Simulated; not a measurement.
Task: a rigid torsion scan of C₂H₅AlO, SMILES [CH3][AlH][CH]=O, with the program through its Python package. Give the script and its output. Use (for the species named): CAM-B3LYP, def2-SVP basis, multiplicity 1.

| atom | x (Å) | y (Å) | z (Å) |
| --- | --- | --- | --- |
| C | -0.6341 | 0.7768 | -1.1041 |
| Al | -0.1883 | -0.7612 | -0.0125 |
| C | 0.8906 | -0.5019 | 1.5788 |
| O | 1.2306 | 0.6328 | 1.9963 |
| H | 0.1163 | 1.0085 | -1.8805 |
| H | -0.7986 | 1.7245 | -0.4610 |
| H | -1.6130 | 0.6224 | -1.6351 |
| H | -0.2461 | -2.2015 | -0.6561 |
| H | 1.3310 | -1.3467 | 2.1570 |

`c2h5alo.py`
```python
"""Energy of C2H5AlO as one group turns about a bond."""

import dft as az
from ase import Atoms

BASIS = "def2-SVP"
XC = "CAM-B3LYP"
FMAX = 0.02

atoms = Atoms(["C", "Al", "C", "O", "H", "H", "H", "H", "H"], positions=[
    (-0.6341, 0.7768, -1.1041),
    (-0.1883, -0.7612, -0.0125),
    (0.8906, -0.5019, 1.5788),
    (1.2306, 0.6328, 1.9963),
    (0.1163, 1.0085, -1.8805),
    (-0.7986, 1.7245, -0.461),
    (-1.613, 0.6224, -1.6351),
    (-0.2461, -2.2015, -0.6561),
    (1.331, -1.3467, 2.157),
])

# start the scan from a relaxed geometry
first = (
    az.Crystal.molecule_from_ase(atoms).calculation()
    .basis(gaussian=BASIS)
    .functional(XC)
    .relax(force_tolerance=FMAX, max_steps=80)
)
atoms.positions = first.run().report["positions_ang"]

start = atoms.get_dihedral(2, 1, 0, 4)
energies = {}
for turn in range(0, 121, 15):
    turned = atoms.copy()
    turned.set_dihedral(2, 1, 0, 4, start + turn, indices=[0, 4, 5, 6])
    base = az.Crystal.molecule_from_ase(turned).calculation().basis(gaussian=BASIS).functional(XC)
    energies[round((start + turn) % 360)] = base.run().report["free_energy_ev"]
floor = min(energies.values())
print("dihedral C2-Al1-C0-H4 (deg)   E - E(min) (kJ/mol)")
for angle, e in sorted(energies.items()):
    print(f"{angle:8d} {96.485332 * (e - floor):14.3f}  " + "#" * int(30 * (e - floor) / max(max(energies.values()) - floor, 1e-9)))
```

```console
$ python c2h5alo.py
dihedral C2-Al1-C0-H4 (deg)   E - E(min) (kJ/mol)
     119          0.000
     134          0.290  ####
     149          0.919  ###############
     164          1.485  #########################
     179          1.760  ##############################
     194          1.691  ############################
     209          1.290  #####################
     224          0.735  ############
     239          0.393  ######
```

The scan is rigid and the energies are electronic, in a modest basis. With rigid groups the curve can differ much from the relaxed path, the start wasn't checked as a minimum of this torsion, and equivalent turns needn't return to the same energy. The whole script took 45 s on 1 thread of Intel(R) Xeon(R) 6975P-C (Granite Rapids), with other jobs on the host, peak memory 0.27 GiB.
